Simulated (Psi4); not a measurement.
# RbNa (SMILES [Na][Rb]): PBE/def2-TZVP (core potential, sweep point 3)

What is the vertical singlet–triplet gap of RbNa at PBE/def2-TZVP (core potential, sweep point 3)? 

The results are computed with Psi4 1.11.

## 1. The molecule

The species is RbNa (2 atoms), meant as a singlet with charge 0. As SMILES, `[Na][Rb]`. The shape comes from GFN2-xTB, which is rough for such elements, and wasn't checked as a minimum.

Bond lengths: Na1–Rb2 3.278 Å.

## 2. A single-point energy at PBE/def2-TZVP (core potential, sweep point 3)

Contents of input.in:

```
memory 1.6 GB

molecule geom {
  0 1
  Na     0.000000     0.000000     0.000000
  Rb     0.000000     0.000000     3.278080
  symmetry c1
}

set basis def2-TZVP
set reference rks
set puream true
set scf_type pk
set dft_radial_points 99
set dft_spherical_points 590

energy_value, wavefunction = energy('pbe', return_wfn=True)
```

Started as:

```console
$ psi4 -n 1 input.in input.out
```

input.out:

```text
[...]
    !!!  WARNING: ECP capability is in beta. Please check occupations closely.  !!!
[...]
  Running in c1 symmetry.
[...]
  Nuclear repulsion =   15.981472037390789
[...]
  Multiplicity = 1
[...]
  Nalpha       = 10
  Nbeta        = 10
[...]
    Number of basis functions: 65
[...]
   @RKS iter   1:  -186.20977261447720   -3.97600e-01   3.75459e-03 DIIS/ADIIS
[...]
   @RKS iter   8:  -186.26411386716947   -2.51228e-09   2.65685e-07 DIIS
[...]
    Orbital Energies [Eh]
    ---------------------
    Doubly Occupied:
       1A    -37.925532     2A     -2.047393     3A     -1.183826
       4A     -1.024788     5A     -1.023655     6A     -1.023655
       7A     -0.586610     8A     -0.586144     9A     -0.586144
      10A     -0.103359
[...]
  @RKS Final Energy:  -186.26411386716947
   => Energetics <=
    Nuclear Repulsion Energy =             15.9814720373907893
    One-Electron Energy =                -299.5235670969665875
    Two-Electron Energy =                 115.2828993195947760
    DFT Exchange-Correlation Energy =     -18.0049181271884642
    Empirical Dispersion Energy =           0.0000000000000000
    VV10 Nonlocal Energy =                  0.0000000000000000
    Total Energy =                       -186.2641138671694705
[...]
 Multipole Moments:
 ------------------------------------------------------------------------------------
     Multipole            Electronic (a.u.)      Nuclear  (a.u.)        Total (a.u.)
 ------------------------------------------------------------------------------------
 L = 1.  Multiply by 2.5417464519 to convert [e a0] to [Debye]
 Dipole X            :         -0.0000000            0.0000000           -0.0000000
 Dipole Y            :         -0.0000000            0.0000000           -0.0000000
 Dipole Z            :         42.8465566          -41.7443631            1.1021935
 Magnitude           :                                                    1.1021935
[...]
```

It took 3.9 s on 1 thread of Intel Xeon Platinum 8375C at 2.90GHz (Ice Lake), shared host; peak memory 0.41 GiB.

## 3. The triplet at the same level

Contents of job.in:

```
memory 1.6 GB

molecule molecule1 {
  0 3
  Na     0.000000     0.000000     0.000000
  Rb     0.000000     0.000000     3.278080
  symmetry c1
}

set {
  reference uks
  puream true
  scf_type pk
  dft_radial_points 99
  dft_spherical_points 590
  maxiter 150
}

result = energy("pbe/def2-TZVP")
```

Started as:

```console
$ psi4 job.in job.out -n 1
```

job.out:

```text
[...]
    !!!  WARNING: ECP capability is in beta. Please check occupations closely.  !!!
[...]
  Running in c1 symmetry.
[...]
  Nuclear repulsion =   15.981472037390789
[...]
  Multiplicity = 3
[...]
  Nalpha       = 11
  Nbeta        = 9
[...]
    Number of basis functions: 65
[...]
   @UKS iter   1:  -186.19378542226133   -3.81613e-01   3.18811e-03 ADIIS/DIIS
[...]
   @UKS iter   7:  -186.22818564282863   -1.38078e-08   7.23464e-07 DIIS
[...]
   @S^2 Observed:                2.000125585E+00
[...]
    Orbital Energies [Eh]
    ---------------------
    Alpha Occupied:
       1A    -37.962908     2A     -2.086172     3A     -1.198052
       4A     -1.063466     5A     -1.062650     6A     -1.062650
       7A     -0.602942     8A     -0.600167     9A     -0.600167
      10A     -0.138003    11A     -0.079577
    Alpha Virtual:
      12A     -0.057426    13A     -0.057426    14A     -0.036106
      15A     -0.022741    16A     -0.022741    17A     -0.011618
      18A     -0.004721    19A     -0.004721    20A      0.012334
      21A      0.021761    22A      0.021761    23A      0.022564
      24A      0.025779    25A      0.025779    26A      0.038452
[...]
  @UKS Final Energy:  -186.22818564282863
   => Energetics <=
    Nuclear Repulsion Energy =             15.9814720373907893
    One-Electron Energy =                -298.9721647115806036
    Two-Electron Energy =                 114.7637833339945104
    DFT Exchange-Correlation Energy =     -18.0012763026333502
    Empirical Dispersion Energy =           0.0000000000000000
    VV10 Nonlocal Energy =                  0.0000000000000000
    Total Energy =                       -186.2281856428286346
[...]
 Multipole Moments:
 ------------------------------------------------------------------------------------
     Multipole            Electronic (a.u.)      Nuclear  (a.u.)        Total (a.u.)
 ------------------------------------------------------------------------------------
 L = 1.  Multiply by 2.5417464519 to convert [e a0] to [Debye]
 Dipole X            :         -0.0000000            0.0000000           -0.0000000
 Dipole Y            :         -0.0000000            0.0000000           -0.0000000
 Dipole Z            :         41.6873724          -41.7443631           -0.0569907
 Magnitude           :                                                    0.0569907
[...]
```

It took 4.5 s on 1 thread of Intel Xeon Platinum 8375C at 2.90GHz (Ice Lake), shared host; peak memory 0.41 GiB.

## 4. Summary of results

Level: PBE/def2-TZVP (core potential, sweep point 3).

| quantity | value |
| --- | --- |
| singlet: total energy | -186.26411 Eh |
| singlet: dipole moment | 2.80 D |
| singlet: HOMO energy | -2.81 eV |
| singlet: LUMO energy | -1.59 eV |
| singlet: HOMO–LUMO gap | 1.22 eV |
| triplet: total energy | -186.22819 Eh |
| triplet: dipole moment | 0.14 D |
| triplet: HOMO energy (highest over α and β) | -2.17 eV |
| triplet: ⟨S²⟩ | 2.000 |
| vertical energy of the triplet above the singlet | 0.978 eV |

In words: At this shape the triplet lies 0.98 eV (22.5 kcal/mol) above the singlet.
